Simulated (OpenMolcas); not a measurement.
# C8H18O (butyl ether): levels of theory compared

Aim: a comparison of 3 runs (MP2/ANO-XS-MB, MP2/ANO-XS-VDZ, RI-MP2/ANO-XS-VDZP) of C8H18O (butyl ether). 

Program for the calculation: OpenMolcas 26.06.

### Step 1. The molecule

C8H18O has 27 atoms, charge 0, and is taken as a singlet. As SMILES, `CCCCOCCCC`. Geometry: relaxed at GFN2-xTB. This is one conformer, not always the lowest.

Some bond lengths: C1–C2 1.524 Å, C2–C3 1.526 Å, C3–C4 1.532 Å, C4–O5 1.412 Å, O5–C6 1.412 Å, C6–C7 1.532 Å, C7–C8 1.526 Å, C8–C9 1.524 Å, C1–H10 1.088 Å, C1–H11 1.087 Å, C1–H12 1.088 Å, C2–H13 1.092 Å, C2–H14 1.093 Å, C3–H15 1.092 Å, C3–H16 1.092 Å, C4–H17 1.094 Å. Some angles: C1–C2–C3 111.7°, C2–C3–C4 111.6°, C3–C4–O5 113.1°, C4–O5–C6 115.8°, O5–C6–C7 113.1°, C6–C7–C8 111.6°, C7–C8–C9 111.8°, C1–C2–H13 109.4°, C1–C2–H14 109.4°, C3–C2–H13 109.2°.

### Step 2. Energy and forces at MP2/ANO-XS-MB (DKH2) (run 1)

job.input

```
* C8H18O MP2
>>> EXPORT MOLCAS_PRINT=2

&GATEWAY
  COORD
  27
  bohr
  C     -6.32198426    -4.02959530    -3.71879204
  C     -3.96865163    -2.41370938    -4.09756875
  C     -3.57103435    -0.57680111    -1.91079657
  C     -1.20420908     1.04541539    -2.29707549
  O     -0.89024998     2.90311066    -0.40765172
  C      0.24855568     2.07471141     1.85841336
  C      3.13894848     1.99390673     1.71358475
  C      4.31074875     1.28954911     4.25226173
  C      7.18609933     1.21016171     4.11599357
  H     -6.16596847    -5.14222824    -1.99728934
  H     -6.57787208    -5.31578069    -5.30090855
  H     -7.99295569    -2.84237486    -3.57042964
  H     -4.14282769    -1.34847077    -5.85680928
  H     -2.31504678    -3.63845978    -4.27070545
  H     -3.40643921    -1.63757997    -0.14754982
  H     -5.20054519     0.67650306    -1.73915275
  H     -1.37674107     2.09967470    -4.06710636
  H      0.47074967    -0.17168162    -2.42926183
  H     -0.32845330     3.45226507     3.28814235
  H     -0.47959359     0.21503194     2.42032343
  H      3.81435549     3.84939101     1.11716829
  H      3.72551947     0.62406316     0.28508408
  H      3.72827847     2.66653584     5.67518770
  H      3.59977709    -0.55690229     4.84323578
  H      7.93061363     3.04465114     3.56411796
  H      7.98258110     0.70887406     5.94286741
  H      7.80634524    -0.18027987     2.73469826
  BASIS=ANO-XS-MB
  GROUP=NoSym

&SEWARD
  RELATIVISTIC=R02E00

&SCF
  PRORBITALS=0

&MBPT2
  FROZEN=9
  GRDT

&ALASKA
```

Run with:

```console
$ export MOLCAS_MEM=1860
$ pymolcas job.input > job.log
```

Log:

```text
--- Start Module: gateway ---
[...]
--- Stop Module: gateway /rc=_RC_ALL_IS_WELL_ ---
[...]
      Basis functions           63
[...]
       Convergence after   9 Iterations
[...]
::    Total SCF energy                               -387.4489942659
[...]
      Total spin, S                                     0.0000000000
[...]
      Total electronic charge=   74.000000
      Total            charge=   -0.000000
[...]
--- Start Module: mbpt2 ---
[...]
WARNING!
Default frozen orbitals as non valence orbitals is overwritten by user input.
Default values:   9
[...]
       Reference weight ( Cref**2 )         =        0.85548
::    Total MBPT2 energy                             -387.8517907110
[...]
      Dipole Moment (debye):
      Origin of the operator (angstrom)=   -0.0624    0.2035   -0.0286
                   X=  4.4507E-01               Y= -1.4523E+00               Z=  2.0353E-01           Total=  1.5325E+00
      Quadrupole Moment (debye*angstrom):
[...]
      Total MBPT2 calculations                           1.07      1.27
--- Stop Module: mbpt2 /rc=_RC_ALL_IS_WELL_ ---
[...]
--- Start Module: alaska ---
[...]
--- Stop Module: alaska /rc=_RC_ALL_IS_WELL_ ---
[...]
```

Wall time 13 s (1 thread of Arm Neoverse V1, shared host); peak memory 0.9 GiB.

### Step 3. Energy and forces at MP2/ANO-XS-VDZ (DKH2) (run 2)

job.input

```
>>> EXPORT MOLCAS_PRINT=2

&GATEWAY
 COORD
 27
 bohr
 C     -6.32198426    -4.02959530    -3.71879204
 C     -3.96865163    -2.41370938    -4.09756875
 C     -3.57103435    -0.57680111    -1.91079657
 C     -1.20420908     1.04541539    -2.29707549
 O     -0.89024998     2.90311066    -0.40765172
 C      0.24855568     2.07471141     1.85841336
 C      3.13894848     1.99390673     1.71358475
 C      4.31074875     1.28954911     4.25226173
 C      7.18609933     1.21016171     4.11599357
 H     -6.16596847    -5.14222824    -1.99728934
 H     -6.57787208    -5.31578069    -5.30090855
 H     -7.99295569    -2.84237486    -3.57042964
 H     -4.14282769    -1.34847077    -5.85680928
 H     -2.31504678    -3.63845978    -4.27070545
 H     -3.40643921    -1.63757997    -0.14754982
 H     -5.20054519     0.67650306    -1.73915275
 H     -1.37674107     2.09967470    -4.06710636
 H      0.47074967    -0.17168162    -2.42926183
 H     -0.32845330     3.45226507     3.28814235
 H     -0.47959359     0.21503194     2.42032343
 H      3.81435549     3.84939101     1.11716829
 H      3.72551947     0.62406316     0.28508408
 H      3.72827847     2.66653584     5.67518770
 H      3.59977709    -0.55690229     4.84323578
 H      7.93061363     3.04465114     3.56411796
 H      7.98258110     0.70887406     5.94286741
 H      7.80634524    -0.18027987     2.73469826
 BASIS = ANO-XS-VDZ
 GROUP = NoSym

&SEWARD
 RELATIVISTIC = R02E00

&SCF
 PRORBITALS = 0

&MBPT2
 FROZEN = 9
 GRDT

&ALASKA
```

Run with:

```console
$ export MOLCAS_MEM=1860
$ pymolcas job.input > job.log
```

Log:

```text
--- Start Module: gateway ---
[...]
--- Stop Module: gateway /rc=_RC_ALL_IS_WELL_ ---
[...]
      Basis functions          117
[...]
       Convergence after  11 Iterations
[...]
::    Total SCF energy                               -388.2709417972
[...]
      Total spin, S                                     0.0000000000
[...]
      Total electronic charge=   74.000000
      Total            charge=   -0.000000
[...]
--- Start Module: mbpt2 ---
[...]
WARNING!
Default frozen orbitals as non valence orbitals is overwritten by user input.
Default values:   9
[...]
       Reference weight ( Cref**2 )         =        0.75989
::    Total MBPT2 energy                             -389.1099048093
[...]
      Dipole Moment (debye):
      Origin of the operator (angstrom)=   -0.0624    0.2035   -0.0286
                   X=  4.4557E-01               Y= -1.4532E+00               Z=  2.0316E-01           Total=  1.5335E+00
      Quadrupole Moment (debye*angstrom):
[...]
      Total MBPT2 calculations                          17.31     19.86
--- Stop Module: mbpt2 /rc=_RC_ALL_IS_WELL_ ---
[...]
--- Start Module: alaska ---
[...]
--- Stop Module: alaska /rc=_RC_ALL_IS_WELL_ ---
[...]
```

Run time: 46 s. Hardware: 1 thread of Arm Neoverse V1, shared host; peak memory 1.6 GiB.

### Step 4. Energy and gradient at RI-MP2/ANO-XS-VDZP (DKH2, RICD fitting) (run 3)

job.inp

```
&gateway
 coord
 27
 bohr
 C     -6.32198426    -4.02959530    -3.71879204
 C     -3.96865163    -2.41370938    -4.09756875
 C     -3.57103435    -0.57680111    -1.91079657
 C     -1.20420908     1.04541539    -2.29707549
 O     -0.89024998     2.90311066    -0.40765172
 C      0.24855568     2.07471141     1.85841336
 C      3.13894848     1.99390673     1.71358475
 C      4.31074875     1.28954911     4.25226173
 C      7.18609933     1.21016171     4.11599357
 H     -6.16596847    -5.14222824    -1.99728934
 H     -6.57787208    -5.31578069    -5.30090855
 H     -7.99295569    -2.84237486    -3.57042964
 H     -4.14282769    -1.34847077    -5.85680928
 H     -2.31504678    -3.63845978    -4.27070545
 H     -3.40643921    -1.63757997    -0.14754982
 H     -5.20054519     0.67650306    -1.73915275
 H     -1.37674107     2.09967470    -4.06710636
 H      0.47074967    -0.17168162    -2.42926183
 H     -0.32845330     3.45226507     3.28814235
 H     -0.47959359     0.21503194     2.42032343
 H      3.81435549     3.84939101     1.11716829
 H      3.72551947     0.62406316     0.28508408
 H      3.72827847     2.66653584     5.67518770
 H      3.59977709    -0.55690229     4.84323578
 H      7.93061363     3.04465114     3.56411796
 H      7.98258110     0.70887406     5.94286741
 H      7.80634524    -0.18027987     2.73469826
 basis
 ANO-XS-VDZP
 group
 NoSym
 ricd

&seward
 relativistic
 R02E00

&scf
 prorbitals
 0

&mbpt2
 frozen
 9
 grdt

&alaska
```

Run with:

```console
$ export MOLCAS_MEM=1860
$ pymolcas job.inp > job.log
```

Log:

```text
--- Start Module: gateway ---
[...]
--- Stop Module: gateway /rc=_RC_ALL_IS_WELL_ ---
[...]
      Basis functions          216
[...]
       Convergence after  11 Iterations
[...]
::    Total SCF energy                               -388.4611799499
[...]
      Total spin, S                                     0.0000000000
[...]
      Total electronic charge=   74.000000
      Total            charge=   -0.000000
[...]
--- Start Module: mbpt2 ---
[...]
WARNING!
Default frozen orbitals as non valence orbitals is overwritten by user input.
Default values:   9
[...]
       Reference weight ( Cref**2 )         =        0.69981
::    Total MBPT2 energy                             -389.7880766391
[...]
      Dipole Moment (debye):
      Origin of the operator (angstrom)=   -0.0624    0.2035   -0.0286
                   X=  3.5333E-01               Y= -1.1524E+00               Z=  1.6092E-01           Total=  1.2161E+00
      Quadrupole Moment (debye*angstrom):
[...]
--- Stop Module: mbpt2 /rc=_RC_ALL_IS_WELL_ ---
[...]
--- Start Module: alaska ---
[...]
--- Stop Module: alaska /rc=_RC_ALL_IS_WELL_ ---
[...]
```

Wall time 4.9 min (1 thread of Arm Neoverse V1, shared host); peak memory 0.86 GiB.

### Step 5. Overview of the runs

```csv
run,level,integral approximation,energy (Eh),dipole moment (D) of the reference,HOMO energy (eV),LUMO energy (eV),wall time
1,MP2/ANO-XS-MB (DKH2),none,-387.851791,1.66,-13.01,8.16,13 s
2,MP2/ANO-XS-VDZ (DKH2),none,-389.109905,1.74,-10.79,5.36,46 s
3,"RI-MP2/ANO-XS-VDZP (DKH2, RICD fitting)",RICD,-389.788077,1.40,-10.71,5.49,4.9 min
```

### Step 6. What came out

| quantity | value |
| --- | --- |
| run 3: total energy | -389.78808 Eh |
| run 3: dipole moment (mean-field density) | 1.40 D |
| run 3: HOMO energy (Hartree–Fock orbitals) | -10.71 eV |
| run 3: LUMO energy (Hartree–Fock orbitals) | 5.49 eV |
| run 3: HOMO–LUMO gap (Hartree–Fock orbitals) | 16.20 eV |
| run 3: correlation energy (9 core orbitals frozen) | -1326.9 mEh |
| run 3: largest force on an atom | 0.778 eV/Å |

In run 1 the basis is minimal, so the values are rough. All runs together took 5.9 min, the longest 4.9 min.
